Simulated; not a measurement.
# Ga3BSb4: a trial structure relaxed, part 2 of 4

Aim: relax a trial structure of Ga3BSb4 and see where it ends.

DFT PBE, scalar-relativistic, plane waves, PAW. Earlier steps stand in the parts before.

### Step 3. Rough relaxation on the coarse mesh

Contents of input.yaml:

```yaml
crystal:
  lattice:
    - [5.6851357, 0.0, 0.0]
    - [0.0, 5.6851357, 0.0]
    - [0.0, 0.0, 5.6851357]
  atoms:
    - { symbol: Ga, position: [0.5, 0.0, 0.0] }
    - { symbol: Ga, position: [0.0, 0.0, 0.5] }
    - { symbol: Ga, position: [0.0, 0.5, 0.0] }
    - { symbol: B, position: [0.5, 0.5, 0.5] }
    - { symbol: Sb, position: [0.75, 0.25, 0.75] }
    - { symbol: Sb, position: [0.75, 0.75, 0.25] }
    - { symbol: Sb, position: [0.25, 0.25, 0.25] }
    - { symbol: Sb, position: [0.25, 0.75, 0.75] }
basis:
  ecutwfc: 420
kpoints:
  mp_grid: { grid: [4, 4, 4] }
hamiltonian:
  xc: pbe
scf:
  occupations: { method: gaussian, width: 0.1 }
  lower_state_search: "off"
output:
  forces: true
  stress: true
  eigenvalues: true
relax:
  adjacent_minimum: "off"
  f_tol: 0.04
  max_steps: 70
  cell: { stress_tol: 0.4 }
```

Launch:

```bash
> dft run input.yaml --threads 1 --pin off --max-ram 2560MiB --backend cpu --events-out ev --progress --plain --runs-dir out
```

Standard output:

```text
Warning: RAYON_NUM_THREADS=1 ignored (pool sized by the plan → 1); use --threads N
Engine: dft, x86_64-unknown-linux-gnu
Pseudopotentials: kind: paw
Pseudopotential: Ga, paw, valence charge 13, recommended cutoff 420 eV (normal), Ga.paw
Pseudopotential: B, paw, valence charge 3, recommended cutoff 420 eV (normal), B.paw
Pseudopotential: Sb, paw, valence charge 15, recommended cutoff 420 eV (normal), Sb.paw
Functional definition: PBE
  parameter kappa = 0.804
  parameter beta = 0.06672455060314922
  exchange = pbe_x(kappa = kappa, mu = beta*pi^2/3)
  correlation = pbe_c(beta = beta)
Crystal: 8 atoms, lattice volume = 183.748 Å³
Basis set: ecut = 420 eV, 3695 PW (Γ), exchange–correlation on 80×80×80 points (8 copies of the dense FFT grid, shifted against one another)
Bands: 62, of which v1, the nominal top of the filled ones, is band 51 counted from 1 (50 counted from 0)
Symmetry: 24 space group operations
Space group: P-43m (ITA 215), of the structure as read, at distance tolerance 5.7e-5 Å
k-points: 10 of 64 (time reversal used)
Non-local potential: Ga, projectors of the file, l = 0: 2, l = 1: 2, l = 2: 3, l = 3: 1
Non-local potential: B, projectors of the file, l = 0: 2, l = 1: 2, l = 2: 1
Non-local potential: Sb, projectors of the file, l = 0: 2, l = 1: 2, l = 2: 2, l = 3: 2
PAW form: soft (Blöchl's): semilocal exchange-correlation on the pseudo side does not see the compensation charge
PAW one-centre angular grid: Ga, 590 points (default); XC on 64 Gauss nodes
PAW one-centre angular grid: B, 110 points (default); XC on 64 Gauss nodes
PAW one-centre angular grid: Sb, 590 points (default); XC on 64 Gauss nodes
Initial density: superposition of atomic densities (neutral atoms: chi_scale 0, normalization atom), corrected by the library's trained network
Initial wavefunctions: pseudopotential atomic-orbital guess
Functional: x = pbe(κ = 0.804, μ = 0.2195149727645171), c = pbe(β = 0.06672455060314922)
SCF iter   1: F=—  HF=-37440.352664 eV  |F-HF|=—  |Δ(HF+E_count)|=         —  Δρ=1.83e-3  dr2=1.62e-2  ethr=1.77e-3  ⟨swp⟩=7.7  Hψ=2466  notcnv=0  defer=1
preconditioner: auto → Resta (q_TF=auto, 2.473 Å⁻¹)  ε∞=3.5  [insulator: Δε(μ)=0.118 eV  Ē_g=13.636 eV  σ=0.100 eV  W_gap=0.58  n_scr=56 (ndim 8)  ℏωp=21.6 eV  f_vac=0.030  D(μ)=0.53/eV (n_scr^D=0)  ε∞_Penn≈3.5]
SCF iter   2: F=—  HF=-37440.341395 eV  |F-HF|=—  |Δ(HF+E_count)|=   1.13e-2  Δρ=1.07e-3  dr2=2.23e-3  ethr=1.59e-5  ⟨swp⟩=2.0  Hψ=1217  notcnv=0  defer=4
SCF iter   3: F=—  HF=-37440.341093 eV  |F-HF|=—  |Δ(HF+E_count)|=   3.02e-4  Δρ=4.50e-4  dr2=6.98e-4  ethr=2.18e-6  ⟨swp⟩=2.3  Hψ=983  notcnv=0  defer=4
SCF iter   4: F=—  HF=-37440.341328 eV  |F-HF|=—  |Δ(HF+E_count)|=   2.35e-4  Δρ=2.37e-4  dr2=1.62e-4  ethr=6.85e-7  ⟨swp⟩=2.1  Hψ=872  notcnv=0  defer=4
SCF iter   5: F=—  HF=-37440.341411 eV  |F-HF|=—  |Δ(HF+E_count)|=   8.31e-5  Δρ=1.00e-4  dr2=2.83e-5  ethr=1.59e-7  ⟨swp⟩=2.0  Hψ=889  notcnv=0  defer=4
SCF iter   6: F=—  HF=-37440.341401 eV  |F-HF|=—  |Δ(HF+E_count)|=   1.02e-5  Δρ=2.30e-5  dr2=1.73e-6  ethr=2.77e-8  ⟨swp⟩=2.0  Hψ=876  notcnv=0  defer=4
SCF iter   7: F=-37440.341404 eV  HF=-37440.341404 eV  |F-HF|=4.29e-8  |Δ(HF+E_count)|=   2.81e-6  Δρ=4.31e-6  dr2=3.60e-8  ethr=9.80e-11  ⟨swp⟩=9.1  Hψ=2979  notcnv=0
SCF 1 converged in 7 iterations: F = -37440.341404 eV  dr2 = 3.60e-8
relax step   1: F+E_penalty+E_count = -37440.34140400 eV  Δ(F+E_penalty+E_count) = +0.000e0 eV  max|allowed force component| = 1.542e0 eV/Å  Δτ_max = 0.0000 Å  P = +13.528 GPa  Ω = 183.748 Å³  (7 SCF iters, dr2 threshold 1.00e-7 eV, accepted)
Crystal: 8 atoms, lattice volume = 202.445 Å³
Basis set: ecut = 420 eV, 3911 PW (Γ), exchange–correlation on 80×80×80 points (8 copies of the dense FFT grid, shifted against one another)
Initial density: handed on by an earlier stage of this run
Initial wavefunctions: those handed on with the density
iter 1 solved again at ethr=1.79e-4 eV; its pass at ethr=3.10e-3 eV (dr2=1.82e-1 eV) is discarded
SCF iter   1: F=—  HF=-37442.301149 eV  |F-HF|=—  |Δ(HF+E_count)|=         —  Δρ=1.13e-2  dr2=1.85e-1  ethr=1.79e-4  ⟨swp⟩=1.0  Hψ=3627  notcnv=0
preconditioner: auto → Resta (q_TF=auto, 2.434 Å⁻¹)  ε∞=3.5  [insulator: Δε(μ)=0.115 eV  Ē_g=13.088 eV  σ=0.100 eV  W_gap=0.55  n_scr=56 (ndim 8)  ℏωp=20.5 eV  f_vac=0.067  D(μ)=0.42/eV (n_scr^D=0)  ε∞_Penn≈3.5]
SCF iter   2: F=—  HF=-37442.286211 eV  |F-HF|=—  |Δ(HF+E_count)|=   1.49e-2  Δρ=5.82e-3  dr2=5.10e-2  ethr=1.79e-4  ⟨swp⟩=2.0  Hψ=741  notcnv=0
SCF iter   3: F=—  HF=-37442.289433 eV  |F-HF|=—  |Δ(HF+E_count)|=   3.22e-3  Δρ=1.63e-3  dr2=6.93e-3  ethr=5.00e-5  ⟨swp⟩=2.0  Hψ=737  notcnv=0
SCF iter   4: F=—  HF=-37442.290699 eV  |F-HF|=—  |Δ(HF+E_count)|=   1.27e-3  Δρ=3.85e-4  dr2=4.29e-4  ethr=6.79e-6  ⟨swp⟩=2.0  Hψ=777  notcnv=0
SCF iter   5: F=—  HF=-37442.291193 eV  |F-HF|=—  |Δ(HF+E_count)|=   4.94e-4  Δρ=1.25e-4  dr2=4.48e-5  ethr=4.20e-7  ⟨swp⟩=2.6  Hψ=1009  notcnv=0
SCF iter   6: F=—  HF=-37442.291234 eV  |F-HF|=—  |Δ(HF+E_count)|=   4.16e-5  Δρ=7.05e-5  dr2=6.79e-6  ethr=4.39e-8  ⟨swp⟩=2.0  Hψ=1132  notcnv=0
SCF iter   7: F=—  HF=-37442.291239 eV  |F-HF|=—  |Δ(HF+E_count)|=   4.26e-6  Δρ=2.23e-5  dr2=1.39e-6  ethr=6.66e-9  ⟨swp⟩=2.0  Hψ=932  notcnv=0
SCF iter   8: F=-37442.291240 eV  HF=-37442.291240 eV  |F-HF|=1.28e-7  |Δ(HF+E_count)|=   9.85e-7  Δρ=8.35e-6  dr2=1.71e-7  ethr=7.84e-10  ⟨swp⟩=7.4  Hψ=2781  notcnv=0
SCF 2 converged in 8 iterations: F = -37442.291240 eV  dr2 = 1.71e-7
relax step   2: F+E_penalty+E_count = -37442.29123983 eV  Δ(F+E_penalty+E_count) = -1.950e0 eV  max|allowed force component| = 3.626e-2 eV/Å  Δτ_max = 0.1950 Å  P = +3.237 GPa  Ω = 202.445 Å³  energy of the carried Pulay correction = -5.958e-3 eV  (8 SCF iters, dr2 threshold 8.00e-7 eV, accepted)
Crystal: 8 atoms, lattice volume = 211.295 Å³
Basis set: ecut = 420 eV, 4139 PW (Γ), exchange–correlation on 80×80×80 points (8 copies of the dense FFT grid, shifted against one another)
iter 1 solved again at ethr=2.18e-5 eV; its pass at ethr=3.10e-3 eV (dr2=2.22e-2 eV) is discarded
SCF iter   1: F=—  HF=-37442.392629 eV  |F-HF|=—  |Δ(HF+E_count)|=         —  Δρ=2.52e-3  dr2=2.31e-2  ethr=2.18e-5  ⟨swp⟩=2.0  Hψ=3201  notcnv=0
preconditioner: auto → Kerker (q_TF=auto, 2.416 Å⁻¹)  [metal: Δε(μ)=0.070 eV  Ē_g=12.927 eV  σ=0.100 eV  W_gap=0.37  n_scr=56 (ndim 8)  ℏωp=20.1 eV  f_vac=0.061  D(μ)=0.75/eV (n_scr^D=0)]
SCF iter   2: F=—  HF=-37442.388592 eV  |F-HF|=—  |Δ(HF+E_count)|=   4.04e-3  Δρ=1.33e-3  dr2=6.30e-3  ethr=2.18e-5  ⟨swp⟩=2.0  Hψ=684  notcnv=0
SCF iter   3: F=—  HF=-37442.388051 eV  |F-HF|=—  |Δ(HF+E_count)|=   5.41e-4  Δρ=4.32e-4  dr2=8.89e-4  ethr=6.18e-6  ⟨swp⟩=2.0  Hψ=771  notcnv=0
SCF iter   4: F=—  HF=-37442.388351 eV  |F-HF|=—  |Δ(HF+E_count)|=   3.00e-4  Δρ=1.48e-4  dr2=8.02e-5  ethr=8.71e-7  ⟨swp⟩=2.0  Hψ=782  notcnv=0
SCF iter   5: F=—  HF=-37442.388413 eV  |F-HF|=—  |Δ(HF+E_count)|=   6.19e-5  Δρ=7.45e-5  dr2=1.26e-5  ethr=7.86e-8  ⟨swp⟩=2.0  Hψ=932  notcnv=0
SCF iter   6: F=—  HF=-37442.388412 eV  |F-HF|=—  |Δ(HF+E_count)|=   7.70e-7  Δρ=3.94e-5  dr2=3.17e-6  ethr=1.23e-8  ⟨swp⟩=2.0  Hψ=932  notcnv=0
SCF iter   7: F=-37442.388413 eV  HF=-37442.388413 eV  |F-HF|=2.25e-7  |Δ(HF+E_count)|=   1.05e-6  Δρ=7.91e-6  dr2=2.16e-7  ethr=7.84e-10  ⟨swp⟩=7.9  Hψ=3021  notcnv=0
SCF 3 converged in 7 iterations: F = -37442.388413 eV  dr2 = 2.16e-7
relax step   3: F+E_penalty+E_count = -37442.38841335 eV  Δ(F+E_penalty+E_count) = -9.717e-2 eV  max|allowed force component| = 8.117e-2 eV/Å  Δτ_max = 0.0071 Å  P = +0.612 GPa  Ω = 211.295 Å³  energy of the carried Pulay correction = -8.582e-3 eV  (7 SCF iters, dr2 threshold 8.00e-7 eV, accepted)
Crystal: 8 atoms, lattice volume = 214.087 Å³
iter 1 solved again at ethr=1.73e-6 eV; its pass at ethr=3.10e-3 eV (dr2=1.77e-3 eV) is discarded
SCF iter   1: F=—  HF=-37442.395883 eV  |F-HF|=—  |Δ(HF+E_count)|=         —  Δρ=9.95e-4  dr2=1.89e-3  ethr=1.73e-6  ⟨swp⟩=2.8  Hψ=3210  notcnv=0
preconditioner: auto → Kerker (q_TF=auto, 2.411 Å⁻¹)  [metal: Δε(μ)=0.046 eV  Ē_g=12.869 eV  σ=0.100 eV  W_gap=0.26  n_scr=56 (ndim 8)  ℏωp=20.0 eV  f_vac=0.060  D(μ)=0.80/eV (n_scr^D=0)]
SCF iter   2: F=—  HF=-37442.395752 eV  |F-HF|=—  |Δ(HF+E_count)|=   1.31e-4  Δρ=6.04e-4  dr2=7.82e-4  ethr=1.73e-6  ⟨swp⟩=1.0  Hψ=620  notcnv=0
SCF iter   3: F=—  HF=-37442.395710 eV  |F-HF|=—  |Δ(HF+E_count)|=   4.19e-5  Δρ=1.18e-4  dr2=5.08e-5  ethr=7.66e-7  ⟨swp⟩=2.1  Hψ=741  notcnv=0
SCF iter   4: F=—  HF=-37442.395738 eV  |F-HF|=—  |Δ(HF+E_count)|=   2.74e-5  Δρ=8.54e-5  dr2=1.58e-5  ethr=4.98e-8  ⟨swp⟩=2.0  Hψ=932  notcnv=0
SCF iter   5: F=—  HF=-37442.395731 eV  |F-HF|=—  |Δ(HF+E_count)|=   6.09e-6  Δρ=3.24e-5  dr2=4.26e-6  ethr=1.54e-8  ⟨swp⟩=2.0  Hψ=931  notcnv=0
SCF iter   6: F=-37442.395736 eV  HF=-37442.395736 eV  |F-HF|=8.30e-8  |Δ(HF+E_count)|=   4.20e-6  Δρ=7.75e-6  dr2=1.52e-7  ethr=7.84e-10  ⟨swp⟩=4.8  Hψ=2777  notcnv=0
SCF 4 converged in 6 iterations: F = -37442.395736 eV  dr2 = 1.52e-7
relax step   4: F+E_penalty+E_count = -37442.39573577 eV  Δ(F+E_penalty+E_count) = -7.322e-3 eV  max|allowed force component| = 2.232e-2 eV/Å  Δτ_max = 0.0164 Å  P = -0.067 GPa  Ω = 214.087 Å³  energy of the carried Pulay correction = -9.386e-3 eV  (6 SCF iters, dr2 threshold 8.00e-7 eV, accepted)
Initial wavefunctions: pseudopotential atomic-orbital guess (no wavefunctions were taken with the density)
iter 1 solved again at ethr=7.80e-7 eV; its pass at ethr=3.10e-3 eV (dr2=7.95e-4 eV) is discarded
SCF iter   1: F=—  HF=-37442.369175 eV  |F-HF|=—  |Δ(HF+E_count)|=         —  Δρ=9.61e-4  dr2=7.72e-5  ethr=7.80e-7  ⟨swp⟩=2.7  Hψ=3696  notcnv=0
preconditioner: auto → Kerker (q_TF=auto, 2.411 Å⁻¹)  [metal: Δε(μ)=0.049 eV  Ē_g=12.876 eV  σ=0.100 eV  W_gap=0.27  n_scr=56 (ndim 8)  ℏωp=20.0 eV  f_vac=0.058  D(μ)=0.79/eV (n_scr^D=0)]
SCF iter   2: F=—  HF=-37442.395372 eV  |F-HF|=—  |Δ(HF+E_count)|=   2.62e-2  Δρ=4.88e-4  dr2=1.40e-5  ethr=7.56e-8  ⟨swp⟩=2.0  Hψ=782  notcnv=0
SCF iter   3: F=—  HF=-37442.405436 eV  |F-HF|=—  |Δ(HF+E_count)|=   1.01e-2  Δρ=7.83e-5  dr2=1.49e-6  ethr=1.38e-8  ⟨swp⟩=3.0  Hψ=820  notcnv=0
SCF iter   4: F=—  HF=-37442.405693 eV  |F-HF|=—  |Δ(HF+E_count)|=   2.57e-4  Δρ=1.81e-5  dr2=6.34e-7  ethr=1.46e-9  ⟨swp⟩=2.0  Hψ=931  notcnv=0
SCF iter   5: F=—  HF=-37442.405698 eV  |F-HF|=—  |Δ(HF+E_count)|=   4.57e-6  Δρ=7.08e-6  dr2=2.30e-7  ethr=6.22e-10  ⟨swp⟩=2.0  Hψ=916  notcnv=0
SCF iter   6: F=—  HF=-37442.405698 eV  |F-HF|=—  |Δ(HF+E_count)|=   5.85e-7  Δρ=2.47e-6  dr2=2.70e-8  ethr=2.26e-10  ⟨swp⟩=2.0  Hψ=782  notcnv=0
SCF iter   7: F=-37442.405698 eV  HF=-37442.405698 eV  |F-HF|=2.60e-9  |Δ(HF+E_count)|=   9.43e-8  Δρ=7.85e-7  dr2=2.86e-9  ethr=5.02e-12  ⟨swp⟩=3.8  Hψ=2379  notcnv=0
SCF 5 converged in 7 iterations: F = -37442.405698 eV  dr2 = 2.86e-9
relax step   5: F+E_penalty+E_count = -37442.40569836 eV  Δ(F+E_penalty+E_count) = -9.963e-3 eV  max|allowed force component| = 2.227e-2 eV/Å  Δτ_max = 0.0000 Å  P = -0.042 GPa  Ω = 214.087 Å³  stress off target by 4.22e-2 GPa  SCF on the basis re-selected at this cell (its energy is not comparable with the rows above)  (7 SCF iters)
basis re-selected at this cell: Δ(F+E_penalty+E_count) = -9.963e-3 eV, ΔP = +0.025 GPa vs the last step (what re-selecting the basis moved, of the pressure what is left beyond the Pulay correction that the steps carried, after the strain that the cell walked since its last selection, with what the two solves' SCF thresholds leave and, on support functions, any second-order correction that the steps lacked; it is no measure of the basis error at this ecutwfc). This SCF's stress stands 4.22e-2 GPa from its target on what of the cell is left free (relax.cell.stress_tol is 4.00e-1 GPa) and its largest allowed force component is 2.23e-2 eV/Å (relax.f_tol is 4.00e-2 eV/Å): within both
SCF converged after 7 iterations
Free energy (F): -37442.405698 eV
Harris-Foulkes:  -37442.405698 eV  (|F-HF|=2.60e-9)
Internal energy: -37442.401696 eV  (E = F + TS)
E sigma→0 (E₀):  -37442.403697 eV
Entropy (-TS):   -0.004002 eV (-0.500 meV/atom)
Fermi energy:    7.951563 eV
--- Per-component energies (eV) ---
  E_band       = -960.569080
  E_kinetic    = 1217.670441
  E_local      = -13446.211533  (includes V_loc(G=0)·N_el)
  E_nonlocal   = 2736.835616
  E_hartree    = 6172.178180
  E_xc         = -789.856116
  E_vxc        = -592.834951  (∫ρ·V_xc dr)
  E_paw        = -24349.696869  (= ΣΔE_a)
  E_vpaw       = -3220.386141  (= ΣTr[D̂ρ^β])
  E_aug_tail   = -0.000344  (compensation charges beyond the density's cutoff)
  E_ewald      = -8983.321072
  E_smearing   = -0.004002  (= −TS)
  E_closure    = 0.000000  (closes the sum)
  Σ components = -37442.405698   (vs F -37442.405698, Δ=0.00e0)
--- Forces (eV/Å), atoms counted from 1 ---
  atom   1  Ga     0.00000000    -0.00000000     0.00000000
  atom   2  Ga    -0.00000000     0.00000000     0.00000000
  atom   3  Ga    -0.00000000    -0.00000000     0.00000000
  atom   4  B     -0.00000000     0.00000000     0.00000000
  atom   5  Sb     0.02226755    -0.02226755     0.02226755
  atom   6  Sb     0.02226755     0.02226755    -0.02226755
  atom   7  Sb    -0.02226755    -0.02226755    -0.02226755
  atom   8  Sb    -0.02226755     0.02226755     0.02226755
  max |Σ_I F_I| component: 1.73e-17 eV/Å
--- Stress (GPa, compression-positive) ---
       -0.042170      -0.000000       0.000000
       -0.000000      -0.042170       0.000000
        0.000000       0.000000      -0.042170
  P = ⅓ Tr σ = -0.0422 GPa (-0.422 kbar)
--- Band table (eV; the first three rows and the last of 10) ---
  k-point 0: bands = ["-20.9939", "-20.9907", "-20.9907", "-20.9875", "-20.9875", "-20.9875", "-20.9770", "-20.9770", "-20.9770", "-20.9762", "-20.9762", "-20.9762", "-20.9703", "-20.9703", "-20.9703", "-20.9673", "-20.9673", "-20.9630", "-20.9630", "-20.9630", "-7.1125", "-7.1125", "-7.1125", "-7.0643", "-7.0643", "-7.0643", "-7.0619", "-7.0552", "-7.0552", "-7.0552", "-7.0483", "-7.0483", "-7.0261", "-7.0261", "-7.0136", "-3.8871", "-1.2145", "-1.2145", "-1.2145", "0.4082", "1.1898", "1.1898", "4.8420", "4.8420", "4.8420", "5.3874", "5.3874", "5.3874", "7.8935", "7.9314", "7.9314", "7.9314", "8.3695", "8.3695", "9.0948", "9.0948", "9.0948", "9.5390", "10.6543", "10.6543", "10.6543", "13.7903"]
  k-point 1: bands = ["-20.9929", "-20.9900", "-20.9890", "-20.9879", "-20.9866", "-20.9866", "-20.9788", "-20.9778", "-20.9778", "-20.9777", "-20.9765", "-20.9765", "-20.9701", "-20.9695", "-20.9695", "-20.9673", "-20.9668", "-20.9636", "-20.9636", "-20.9634", "-7.1096", "-7.1096", "-7.1095", "-7.0689", "-7.0651", "-7.0651", "-7.0598", "-7.0582", "-7.0582", "-7.0555", "-7.0497", "-7.0480", "-7.0257", "-7.0244", "-7.0151", "-3.6749", "-1.9641", "-1.1881", "-1.1881", "0.6681", "1.2895", "2.0253", "4.4871", "4.6243", "4.6243", "4.7701", "5.4952", "5.4952", "5.9718", "7.3198", "7.3198", "8.6638", "9.1562", "9.4342", "9.5925", "9.9314", "9.9314", "10.2906", "10.6651", "11.6504", "11.6504", "14.0338"]
  k-point 2: bands = ["-20.9918", "-20.9887", "-20.9887", "-20.9863", "-20.9855", "-20.9855", "-20.9817", "-20.9795", "-20.9790", "-20.9790", "-20.9766", "-20.9766", "-20.9699", "-20.9686", "-20.9686", "-20.9673", "-20.9661", "-20.9644", "-20.9644", "-20.9640", "-7.1063", "-7.1063", "-7.1056", "-7.0741", "-7.0665", "-7.0665", "-7.0609", "-7.0609", "-7.0565", "-7.0557", "-7.0523", "-7.0477", "-7.0253", "-7.0217", "-7.0175", "-3.2306", "-2.7440", "-1.1611", "-1.1611", "0.7706", "1.4052", "3.5308", "3.8812", "4.2994", "4.3914", "4.3914", "4.5632", "5.8577", "5.8577", "6.6126", "6.6126", "8.9844", "9.0642", "10.2041", "10.5790", "11.5272", "11.5272", "11.5832", "11.8055", "12.5322", "12.5322", "12.5620"]
  k-point 9: bands = ["-20.9898", "-20.9863", "-20.9863", "-20.9863", "-20.9852", "-20.9852", "-20.9814", "-20.9814", "-20.9814", "-20.9808", "-20.9808", "-20.9808", "-20.9662", "-20.9662", "-20.9662", "-20.9658", "-20.9658", "-20.9658", "-20.9652", "-20.9652", "-7.1109", "-7.0960", "-7.0960", "-7.0960", "-7.0689", "-7.0689", "-7.0689", "-7.0577", "-7.0577", "-7.0513", "-7.0513", "-7.0513", "-7.0190", "-7.0190", "-7.0190", "-2.4742", "-2.0191", "-2.0191", "-2.0191", "1.3173", "1.3173", "1.3173", "1.5017", "6.0413", "6.0413", "6.0413", "6.8831", "6.8831", "6.8831", "7.1676", "7.1676", "7.9753", "8.3365", "8.3365", "8.3365", "11.3262", "11.3262", "11.5004", "11.5004", "11.5004", "11.9594", "11.9594"]
--- Relaxed structure (4 steps of the walk, 4 accepted, 1 SCFs on fresh bases) ---
  F+E_penalty+E_count = -37442.40569836 eV   max|allowed force component| = 2.227e-2 eV/Å   (the final SCF, on the basis selected at the relaxed cell)
  cell:  # Å, volume = 214.0867 Å³
    - [5.982231674080927, 1.0913603018194337e-33, -2.5037090244519127e-33]
    - [6.419766481290792e-35, 5.982231674080927, -7.446929215045818e-33]
    - [-9.629650850668752e-34, -7.446929231170569e-33, 5.982231674080927]
  atoms:
    - { symbol: Ga, position: [0.49999999999999994, -6.674788085883798e-19, -5.911955161782798e-19] }
    - { symbol: Ga, position: [-6.484079854858544e-19, -6.6747880858838e-19, 0.49999999999999994] }
    - { symbol: Ga, position: [-6.484079854858543e-19, 0.49999999999999994, -5.911955161782791e-19] }
    - { symbol: B, position: [0.49999999999999994, 0.49999999999999994, 0.49999999999999994] }
    - { symbol: Sb, position: [0.7292464815851045, 0.2707535184148953, 0.7292464815851045] }
    - { symbol: Sb, position: [0.7292464815851045, 0.7292464815851045, 0.2707535184148953] }
    - { symbol: Sb, position: [0.2707535184148953, 0.2707535184148953, 0.2707535184148953] }
    - { symbol: Sb, position: [0.2707535184148953, 0.7292464815851045, 0.7292464815851045] }
```

It took 27 s on 1 thread of Intel Xeon 6975P-C (Granite Rapids), shared host; peak memory 0.53 GiB.

The steps of the relaxation:

```csv
step,energy from step 1 (eV/cell),largest force component (eV/Å),pressure (GPa),volume (Å³)
1,0.0000,1.5420,13.53,183.75
2,-1.9498,0.0363,3.24,202.45
3,-2.0470,0.0812,0.61,211.30
4,-2.0543,0.0223,-0.07,214.09
5,-2.0643,0.0223,-0.04,214.09
```

Step 1 is the start. Step 5 repeats the geometry before it on a plane-wave basis chosen anew for that cell, so its energy need not be comparable with the rows above.

|  | before | after | change |
| --- | --- | --- | --- |
| a (Å) | 5.685 | 5.982 | +5.2 % |
| b (Å) | 5.685 | 5.982 | +5.2 % |
| c (Å) | 5.685 | 5.982 | +5.2 % |
| volume (Å³/atom) | 22.97 | 26.76 | +16.5 % |
| shortest distance (Å) | 2.462 | 2.375 | -3.5 % |
| space group (0.01 Å) | P-43m | P-43m | same |

Forces and stress were held to the start's 24 operations: a distortion of lower symmetry was not tested.

[end of part 2 of 4]
